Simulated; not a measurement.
# An O vacancy in corundum Al2O3, 119 atoms, charge +2, part 2 of 4

unnamed code, PAW. Earlier steps stand in the parts before.

## (3) Single point with HSE06

File in.yaml:

```yaml
crystal:
  lattice:
    - [9.547862, 0.000000, 0.000000]
    - [-4.773931, 8.268691, 0.000000]
    - [0.000000, 0.000000, 13.013576]
  atoms:
    - { symbol: Al, position: [0.333824, 0.166915, 0.184646] }
    - { symbol: Al, position: [0.334391, 0.666300, 0.185350] }
    - { symbol: Al, position: [0.833971, 0.166517, 0.184627] }
    - { symbol: Al, position: [0.834221, 0.667181, 0.184696] }
    - { symbol: Al, position: [0.166552, 0.334069, 0.020147] }
    - { symbol: Al, position: [0.167056, 0.834060, 0.019878] }
    - { symbol: Al, position: [0.667183, 0.334224, 0.018789] }
    - { symbol: Al, position: [0.667302, 0.834163, 0.018955] }
    - { symbol: Al, position: [0.168062, 0.334224, 0.313422] }
    - { symbol: Al, position: [0.168937, 0.834550, 0.312538] }
    - { symbol: Al, position: [0.666679, 0.332741, 0.308410] }
    - { symbol: Al, position: [0.667747, 0.833558, 0.313024] }
    - { symbol: Al, position: [0.166520, 0.334451, 0.517240] }
    - { symbol: Al, position: [0.169711, 0.834777, 0.517951] }
    - { symbol: Al, position: [0.664364, 0.306451, 0.506629] }
    - { symbol: Al, position: [0.663616, 0.828502, 0.519178] }
    - { symbol: Al, position: [0.003131, 0.003302, 0.348952] }
    - { symbol: Al, position: [0.000989, 0.499139, 0.351774] }
    - { symbol: Al, position: [0.499306, 0.995353, 0.349617] }
    - { symbol: Al, position: [0.499994, 0.498635, 0.352009] }
    - { symbol: Al, position: [0.000653, 0.000452, 0.146485] }
    - { symbol: Al, position: [0.000764, 0.500705, 0.147413] }
    - { symbol: Al, position: [0.500670, 0.999948, 0.146222] }
    - { symbol: Al, position: [0.500826, 0.500584, 0.147572] }
    - { symbol: Al, position: [0.001420, 0.003161, 0.648441] }
    - { symbol: Al, position: [0.995100, 0.497038, 0.647178] }
    - { symbol: Al, position: [0.501050, 0.999904, 0.649123] }
    - { symbol: Al, position: [0.473084, 0.497781, 0.659757] }
    - { symbol: Al, position: [0.001144, 0.002321, 0.853845] }
    - { symbol: Al, position: [0.000192, 0.501147, 0.853349] }
    - { symbol: Al, position: [0.500822, 0.001471, 0.852941] }
    - { symbol: Al, position: [0.499347, 0.500094, 0.857958] }
    - { symbol: Al, position: [0.332233, 0.165378, 0.685787] }
    - { symbol: Al, position: [0.326582, 0.670617, 0.686585] }
    - { symbol: Al, position: [0.831637, 0.165425, 0.685664] }
    - { symbol: Al, position: [0.845965, 0.681627, 0.694932] }
    - { symbol: Al, position: [0.332000, 0.165632, 0.480577] }
    - { symbol: Al, position: [0.332017, 0.665048, 0.480703] }
    - { symbol: Al, position: [0.837232, 0.159993, 0.479788] }
    - { symbol: Al, position: [0.848216, 0.679366, 0.471436] }
    - { symbol: Al, position: [0.333533, 0.167249, 0.981704] }
    - { symbol: Al, position: [0.333117, 0.667375, 0.981732] }
    - { symbol: Al, position: [0.832903, 0.167791, 0.981008] }
    - { symbol: Al, position: [0.833782, 0.667618, 0.981657] }
    - { symbol: Al, position: [0.161959, 0.332708, 0.816740] }
    - { symbol: Al, position: [0.169905, 0.836526, 0.817403] }
    - { symbol: Al, position: [0.665245, 0.333415, 0.814351] }
    - { symbol: Al, position: [0.665722, 0.834388, 0.814593] }
    - { symbol: O, position: [0.154042, 0.000605, 0.249059] }
    - { symbol: O, position: [0.153631, 0.500624, 0.250442] }
    - { symbol: O, position: [0.653305, 0.998763, 0.248849] }
    - { symbol: O, position: [0.653978, 0.500568, 0.250567] }
    - { symbol: O, position: [0.334275, 0.014512, 0.083043] }
    - { symbol: O, position: [0.333942, 0.514253, 0.083657] }
    - { symbol: O, position: [0.834092, 0.014144, 0.082707] }
    - { symbol: O, position: [0.833755, 0.514330, 0.083362] }
    - { symbol: O, position: [0.000500, 0.153144, 0.249914] }
    - { symbol: O, position: [0.999093, 0.652406, 0.251754] }
    - { symbol: O, position: [0.499886, 0.152200, 0.249685] }
    - { symbol: O, position: [0.501450, 0.652355, 0.250962] }
    - { symbol: O, position: [0.349058, 0.346877, 0.251097] }
    - { symbol: O, position: [0.347929, 0.846393, 0.249917] }
    - { symbol: O, position: [0.848226, 0.347887, 0.250276] }
    - { symbol: O, position: [0.847781, 0.846098, 0.250717] }
    - { symbol: O, position: [0.181106, 0.167670, 0.083313] }
    - { symbol: O, position: [0.180741, 0.667493, 0.083650] }
    - { symbol: O, position: [0.680851, 0.167340, 0.082693] }
    - { symbol: O, position: [0.680936, 0.667156, 0.083003] }
    - { symbol: O, position: [0.180317, 0.013724, 0.583185] }
    - { symbol: O, position: [0.178070, 0.513669, 0.583727] }
    - { symbol: O, position: [0.680259, 0.011471, 0.582641] }
    - { symbol: O, position: [0.167847, 0.181258, 0.416655] }
    - { symbol: O, position: [0.165063, 0.680216, 0.418045] }
    - { symbol: O, position: [0.670763, 0.173484, 0.411734] }
    - { symbol: O, position: [0.666298, 0.672194, 0.421998] }
    - { symbol: O, position: [0.013559, 0.332132, 0.416630] }
    - { symbol: O, position: [0.022114, 0.840583, 0.414945] }
    - { symbol: O, position: [0.517990, 0.333791, 0.420707] }
    - { symbol: O, position: [0.514552, 0.829981, 0.416788] }
    - { symbol: O, position: [0.012985, 0.181334, 0.916438] }
    - { symbol: O, position: [0.012679, 0.681163, 0.915637] }
    - { symbol: O, position: [0.513487, 0.182468, 0.915259] }
    - { symbol: O, position: [0.514478, 0.681634, 0.916083] }
    - { symbol: O, position: [0.996565, 0.347956, 0.749577] }
    - { symbol: O, position: [0.007184, 0.855515, 0.751414] }
    - { symbol: O, position: [0.500389, 0.351391, 0.745649] }
    - { symbol: O, position: [0.498724, 0.846955, 0.749737] }
    - { symbol: O, position: [0.487078, 0.320475, 0.083174] }
    - { symbol: O, position: [0.486446, 0.819318, 0.082862] }
    - { symbol: O, position: [0.985913, 0.319853, 0.083487] }
    - { symbol: O, position: [0.986410, 0.819807, 0.083178] }
    - { symbol: O, position: [0.488679, 0.168372, 0.582753] }
    - { symbol: O, position: [0.483427, 0.663029, 0.584418] }
    - { symbol: O, position: [0.986127, 0.165877, 0.582472] }
    - { symbol: O, position: [0.972923, 0.660576, 0.582252] }
    - { symbol: O, position: [0.334979, 0.322087, 0.583628] }
    - { symbol: O, position: [0.332484, 0.819532, 0.583900] }
    - { symbol: O, position: [0.829632, 0.316801, 0.581946] }
    - { symbol: O, position: [0.827097, 0.806231, 0.584109] }
    - { symbol: O, position: [0.319845, 0.485732, 0.417003] }
    - { symbol: O, position: [0.323080, 0.986977, 0.416939] }
    - { symbol: O, position: [0.816018, 0.484232, 0.421249] }
    - { symbol: O, position: [0.820571, 0.979925, 0.417116] }
    - { symbol: O, position: [0.318794, 0.333287, 0.916670] }
    - { symbol: O, position: [0.319742, 0.833905, 0.916453] }
    - { symbol: O, position: [0.818955, 0.334853, 0.915382] }
    - { symbol: O, position: [0.818999, 0.832487, 0.914615] }
    - { symbol: O, position: [0.347859, 0.001242, 0.749712] }
    - { symbol: O, position: [0.340086, 0.504169, 0.754629] }
    - { symbol: O, position: [0.846809, 0.998462, 0.748318] }
    - { symbol: O, position: [0.838733, 0.499675, 0.744297] }
    - { symbol: O, position: [0.153580, 0.156475, 0.749427] }
    - { symbol: O, position: [0.146507, 0.653950, 0.749252] }
    - { symbol: O, position: [0.652320, 0.153237, 0.749360] }
    - { symbol: O, position: [0.650845, 0.649441, 0.745124] }
    - { symbol: O, position: [0.165372, 0.486710, 0.917513] }
    - { symbol: O, position: [0.167215, 0.987447, 0.917302] }
    - { symbol: O, position: [0.667180, 0.487382, 0.915789] }
    - { symbol: O, position: [0.667228, 0.987036, 0.915921] }
  symmetry: { detect: false }
kpoints:
  mp_grid: { grid: [1, 1, 1], shift: [0.25, 0.25, 0.25] }
hamiltonian:
  xc: hse06
total_charge: 2
scf:
  occupations: { method: fermi_dirac, width: 0.01 }
output:
  forces: true
  eigenvalues: true
  populations: true
  charged_corrections: { epsilon: 10 }
  eigenstates: { kpoints: [[0.25, 0.25, 0.25]], e_range: [-6.0, 6.0], localisation: true }
```

Command:

```console
> dft run in.yaml --threads 4 --pin off --max-ram 61750MiB --runs-dir r --events-out ev --progress --plain --backend cuda --devices 0, --max-vram 37GiB
```

What it wrote:

```text
Pseudopotentials: kind: paw
Functional definition: HSE06
  parameter a = 0.25
  parameter omega = 0.11/bohr
  exchange = pbe_x - a*pbe_x_sr(omega) + a*exact_x_sr(omega)
  correlation = pbe_c
Crystal: 119 atoms, lattice volume = 1027.400 Å³
Basis set: ecut = 420 eV, 20023 PW (Γ), exchange–correlation on 128×128×180 points (8 copies of the dense FFT grid, shifted against one another)
Bands: 403, of which v1, the nominal top of the filled ones, is band 284 counted from 1 (283 counted from 0)
Symmetry: 1 space group operations
k-points: 1
Non-local potential: Al, projectors of the file, l = 0: 2, l = 1: 2, l = 2: 1
Non-local potential: O, projectors of the file, l = 0: 2, l = 1: 2, l = 2: 1
PAW form: soft (Blöchl's): semilocal exchange-correlation on the pseudo side does not see the compensation charge
PAW frozen core: Al, regenerated for the run's functional, and the local potential with it (the file was generated under x = pbe(κ = 0.804, μ = 0.2195149727645171), c = pbe(β = 0.06672455060314922))
PAW frozen core: O, regenerated for the run's functional, and the local potential with it (the file was generated under x = pbe(κ = 0.804, μ = 0.2195149727645171), c = pbe(β = 0.06672455060314922))
PAW one-centre angular grid: Al, 110 points (default); XC on 64 Gauss nodes
PAW one-centre angular grid: O, 110 points (default); XC on 96 Gauss nodes
Initial density: superposition of atomic densities (neutral atoms scaled as one to the charged cell's electrons: chi_scale 0, normalization atom), corrected by the library's trained network
Initial wavefunctions: pseudopotential atomic-orbital guess
Functional: x = pbe(κ = 0.804, μ = 0.2195149727645171), c = pbe(β = 0.06672455060314922), warm-up for x = pbe(κ = 0.804, μ = 0.2195149727645171) + 0.25 (exact − pbe) at short range (hse, ω = 0.20786987370883472 Å⁻¹), c = pbe(β = 0.06672455060314922); HSE06 as pw.x's `hse` composes it (authors' and Libxc's form: `xc: wpbeh`)
SCF iter   1: F=—  HF=-66284.711645 eV  |F-HF|=—  |Δ(HF+E_count)|=         —  Δρ=8.15e-3  dr2=1.09e0  ethr=1.77e-3  ⟨swp⟩=14.0  Hψ=2428  notcnv=0
preconditioner: auto → none  [insulator: Δε(μ)=4.520 eV  Ē_g=17.422 eV  σ=0.010 eV  W_gap=1.00  n_scr=250 (ndim 8)  ℏωp=27.6 eV  f_vac=0.000  D(μ)=0.00/eV (n_scr^D=0)]
iter 2 solved again at ethr=1.46e-5 eV; its pass at ethr=1.93e-4 eV (dr2=8.32e-2 eV) is discarded
SCF iter   2: F=—  HF=-66284.454914 eV  |F-HF|=—  |Δ(HF+E_count)|=   2.57e-1  Δρ=2.20e-3  dr2=8.34e-2  ethr=1.46e-5  ⟨swp⟩=6.0  Hψ=2218  notcnv=0  defer=25
SCF iter   3: F=—  HF=-66284.447350 eV  |F-HF|=—  |Δ(HF+E_count)|=   7.56e-3  Δρ=8.72e-4  dr2=1.67e-2  ethr=1.46e-5  ⟨swp⟩=8.0  Hψ=1160  notcnv=0  defer=34
SCF iter   4: F=-66284.446550 eV  HF=-66284.447093 eV  |F-HF|=5.43e-4  |Δ(HF+E_count)|=   2.57e-4  Δρ=3.06e-4  dr2=8.82e-4  ethr=2.93e-6  ⟨swp⟩=9.0  Hψ=1393  notcnv=0  defer=36
SCF 1 stopped early in 4 iterations: F = -66284.446550 eV  dr2 = 8.82e-4
Initial density: handed on by an earlier stage of this run
Initial wavefunctions: those handed on with the density
Functional: x = pbe(κ = 0.804, μ = 0.2195149727645171) + 0.25 (exact − pbe) at short range (hse, ω = 0.20786987370883472 Å⁻¹), c = pbe(β = 0.06672455060314922); HSE06 as pw.x's `hse` composes it (authors' and Libxc's form: `xc: wpbeh`)
Exchange kernel: α = 0.2500, screened, ω = 0.2079 Å⁻¹, Wigner–Seitz truncation, v(0) = 896.8962 eV·Å³, q-mesh 1×1×1, nearest image of the exchange supercell L = 9.55 Å, pair-density grid 48×48×64, without the augmentation charges, whose exchange is taken in its separable form (sized by the pseudopotential files, 60×60×90 at the most)
Frozen-core exchange: fock
SCF iter   1: F=—  HF=-66300.990648 eV  |F-HF|=—  |Δ(HF+E_count)|=         —  Δρ=7.48e-3  dr2=3.26e-1  ethr=1.55e-6  ⟨swp⟩=14.0  Hψ=2244  notcnv=0
preconditioner: auto → none  [insulator: Δε(μ)=5.408 eV  Ē_g=19.898 eV  σ=0.010 eV  W_gap=1.00  n_scr=250 (ndim 8)  ℏωp=27.6 eV  f_vac=0.001  D(μ)=0.00/eV (n_scr^D=0)]
SCF iter   2: F=—  HF=-66300.868451 eV  |F-HF|=—  |Δ(HF+E_count)|=   1.22e-1  Δρ=3.58e-3  dr2=6.93e-2  ethr=1.55e-6  ⟨swp⟩=6.0  Hψ=1527  notcnv=0
SCF iter   3: F=—  HF=-66301.031175 eV  |F-HF|=—  |Δ(HF+E_count)|=   1.63e-1  Δρ=1.17e-3  dr2=1.63e-2  ethr=1.55e-6  ⟨swp⟩=7.0  Hψ=1564  notcnv=0
SCF iter   4: F=—  HF=-66301.028542 eV  |F-HF|=—  |Δ(HF+E_count)|=   2.63e-3  Δρ=8.01e-4  dr2=7.40e-3  ethr=1.55e-6  ⟨swp⟩=6.0  Hψ=1424  notcnv=0
SCF iter   5: F=—  HF=-66301.026410 eV  |F-HF|=—  |Δ(HF+E_count)|=   2.13e-3  Δρ=1.68e-4  dr2=3.53e-4  ethr=1.18e-6  ⟨swp⟩=5.0  Hψ=1071  notcnv=0
SCF iter   6: F=-66301.027543 eV  HF=-66301.027563 eV  |F-HF|=1.92e-5  |Δ(HF+E_count)|=   1.15e-3  Δρ=6.61e-5  dr2=4.52e-5  ethr=4.47e-8  ⟨swp⟩=8.0  Hψ=1276  notcnv=0
SCF 2 stopped early in 6 iterations: F = -66301.027543 eV  dr2 = 4.52e-5
  Residual-converged pass: ⟨swp⟩=4.0  Hψ=1073  notcnv=0  max |occ|·‖R‖ = 4.5e-6 eV (tolerance 6.7e-6 eV)  dr2=4.52e-5  dr2_onsite=1.27e-6  max |Δocc| = 0.0e0
hybrid outer 1: dexx = +1.909e-1 eV, tail = 2.75e-4 eV
SCF iter   1: F=—  HF=-66301.026708 eV  |F-HF|=—  |Δ(HF+E_count)|=         —  Δρ=4.64e-5  dr2=1.92e-5  ethr=2.42e-7  ⟨swp⟩=14.0  Hψ=1131  notcnv=0
preconditioner: auto → none  [insulator: Δε(μ)=5.319 eV  Ē_g=19.885 eV  σ=0.010 eV  W_gap=1.00  n_scr=250 (ndim 8)  ℏωp=27.6 eV  f_vac=0.002  D(μ)=0.00/eV (n_scr^D=0)]
SCF iter   2: F=—  HF=-66301.026705 eV  |F-HF|=—  |Δ(HF+E_count)|=   3.01e-6  Δρ=1.45e-5  dr2=8.29e-7  ethr=2.87e-9  ⟨swp⟩=3.0  Hψ=942  notcnv=0
SCF iter   3: F=—  HF=-66301.026707 eV  |F-HF|=—  |Δ(HF+E_count)|=   1.95e-6  Δρ=6.20e-6  dr2=3.22e-7  ethr=1.08e-10  ⟨swp⟩=9.0  Hψ=1413  notcnv=0  defer=11
SCF iter   4: F=—  HF=-66301.026707 eV  |F-HF|=—  |Δ(HF+E_count)|=   2.73e-8  Δρ=2.52e-6  dr2=5.92e-8  ethr=5.36e-11  ⟨swp⟩=7.0  Hψ=928  notcnv=0  defer=1
SCF iter   5: F=-66301.026707 eV  HF=-66301.026707 eV  |F-HF|=2.04e-10  |Δ(HF+E_count)|=   7.36e-9  Δρ=8.44e-7  dr2=5.20e-9  ethr=7.24e-12  ⟨swp⟩=6.0  Hψ=852  notcnv=0
SCF 3 converged in 5 iterations: F = -66301.026707 eV  dr2 = 5.20e-9
  Residual-converged pass: ⟨swp⟩=2.0  Hψ=687  notcnv=0  max |occ|·‖R‖ = 1.1e-6 eV (tolerance 2.8e-6 eV)  dr2=5.22e-9  dr2_onsite=1.75e-10  max |Δocc| = 0.0e0
hybrid outer 2: dexx = +1.838e-6 eV, tail = 3.75e-8 eV, Δε = 2.12e-3 eV (about 3.00e-5 eV left of the loop's levels), ΔF = 3.25e-3 eV/Å (tail 3.20e-4)
NSCF: frozen V_eff on 1 k-points
hybrid SCF converged: 2 outer / 11 inner (+4 warm-up), last move |dexx| = 1.84e-6 eV, tail = 3.75e-8 eV
Stability not checked: this state was not tested for a lower state beside it, because the functional holds exact exchange (a hybrid, or Hartree-Fock), whose exchange loop this test does not read (fock_operator; see scf.lower_state_search)
Free energy (F): -66301.026707 eV
Harris-Foulkes:  -66301.026707 eV  (|F-HF|=2.04e-10)
Internal energy: -66301.026707 eV  (E = F + TS)
E sigma→0 (E₀):  -66301.026707 eV
Fermi energy:    8.921627 eV
--- Per-component energies (eV) ---
  E_band       = -313.124843
  E_kinetic    = 14058.442519
  E_local      = -24027.466810  (includes V_loc(G=0)·N_el)
  E_nonlocal   = 3742.924284
  E_hartree    = 8991.934757
  E_xc         = -5856.165355
  E_vxc        = -6588.736782  (∫ρ·V_xc dr)
  E_exx        = -1610.359704  (= α·E_x^exact, valence–valence)
  E_paw        = -33519.634682  (= ΣΔE_a)
  E_vpaw       = -2261.618681  (= ΣTr[D̂ρ^β])
  E_aug_tail   = 0.177874  (compensation charges beyond the density's cutoff)
  E_ewald      = -28076.834045
  E_core_change = -4.045558  (= ΣΔE_core)
  E_smearing   = -0.000000  (= −TS)
  E_closure    = 0.000014  (closes the sum)
  E_deformation_potential = 36.971296  (in the stress; not in F)
  Σ components = -66301.026707   (vs F -66301.026707, Δ=0.00e0)
--- Forces (eV/Å), atoms counted from 1 ---
  atom   1  Al    -0.00097950    -0.00642726    -0.03176494
  atom   2  Al    -0.00576411    -0.00082651    -0.03792035
[... 12 atoms left out ...]
  atom  15  Al     0.13003938    -0.24525238    -0.19703893
[... 12 atoms left out ...]
  atom  28  Al    -0.27900869    -0.01188161     0.19192539
[... 7 atoms left out ...]
  atom  36  Al     0.08628033     0.14227072     0.07928892
[... 3 atoms left out ...]
  atom  40  Al     0.07844179     0.14779300    -0.08235464
[... 33 atoms left out ...]
  atom  74  O     -0.05912146     0.04796443     0.10577984
[... 2 atoms left out ...]
  atom  77  O     -0.06312740    -0.08672405     0.03000490
  atom  78  O      0.02627242    -0.01826125     0.04792649
[... 6 atoms left out ...]
  atom  85  O     -0.04315289    -0.09702330    -0.02811124
[... 9 atoms left out ...]
  atom  95  O     -0.05128583    -0.03005033    -0.00548016
[... 3 atoms left out ...]
  atom  99  O      0.00342627    -0.05579564     0.00645170
[... 2 atoms left out ...]
  atom 102  O     -0.04349145     0.02652628     0.07241004
[... 6 atoms left out ...]
  atom 109  O      0.07098963    -0.02724443    -0.10487029
[... 5 atoms left out ...]
  atom 115  O      0.04291123    -0.02667764    -0.07032408
[... 4 atoms left out ...]
  max |Σ_I F_I| component: 6.99e-5 eV/Å
--- Charged-cell corrections in eV (Makov–Payne, q = +2.000 e, ε = 10.000) ---
  F (periodic)     = -66301.026707  (uncorrected; the corrections below are reported, never added to it)
  E_corr1          = +0.773591  (monopole, q²α_M/2εL)
  F Makov-Payne    = -66300.253116  (F + E_corr1; no measured alignment; for a localised charge, not one spread in a band: unchecked)
--- Band table (eV) ---
  k-point 0: bands = [... 272 lower levels ..., "5.9206", "5.9512", "5.9556", "5.9846", "6.0174", "6.0451", "6.0508", "6.0938", "6.1529", "6.1621", "6.1783", "6.2617", "11.5815", "15.2175", "15.3124", "15.8051", "16.1876", "16.3230", "16.4565", "16.7179", "16.8628", "16.9831", "17.2463", "17.5195", ... 107 higher levels ...]
--- Löwdin populations: 119 sites ---
  site symbol       q [e]
     0     Al      1.6519
     1     Al      1.6500
[... 12 atoms left out ...]
    14     Al      1.6324
[... 12 atoms left out ...]
    27     Al      1.6325
[... 7 atoms left out ...]
    35     Al      1.6283
[... 3 atoms left out ...]
    39     Al      1.6285
[... 37 atoms left out ...]
    77      O      6.8106
[... 16 atoms left out ...]
    94      O      6.8059
[... 3 atoms left out ...]
    98      O      6.8059
[... 2 atoms left out ...]
   101      O      6.8012
[... 12 atoms left out ...]
   114      O      6.8013
[... 4 atoms left out ...]
  spilling = 0.008217 (of n_electrons = 568.000000)
```

It took 45 s on 1 × NVIDIA H100 80GB HBM3 with 4 threads of AMD EPYC 7R13, shared host; peak host memory 3.1 GiB.

Top filled level 6.262 eV, lowest empty level 11.582 eV: 5.32 eV apart at the single k point (¼, ¼, ¼). This point lies off Γ, so the spacing can exceed the gap by much.

Frontier states and how far they spread:

| level (eV) | spin | filling | atoms sharing it | main element | its share | largest atom |
| --- | --- | --- | --- | --- | --- | --- |
| -0.22 | both | 2.00 | 63.0 | O | 0.94 | – |
| -0.21 | both | 2.00 | 56.0 | O | 0.93 | – |
| -0.17 | both | 2.00 | 55.2 | O | 0.93 | – |
| -0.11 | both | 2.00 | 52.2 | O | 0.94 | – |
| -0.10 | both | 2.00 | 58.3 | O | 0.93 | – |
| -0.08 | both | 2.00 | 58.3 | O | 0.94 | – |
| 0.00 | both | 2.00 | 51.1 | O | 0.94 | – |
| 5.32 | both | 0.00 | 11.0 | Al | 0.56 | Al15 (0.17) |

On these atoms HSE06 leaves forces up to 0.34 eV/Å (on Al15), as they were relaxed at another level of theory (and may have been on other k points).

[end of part 2 of 4]
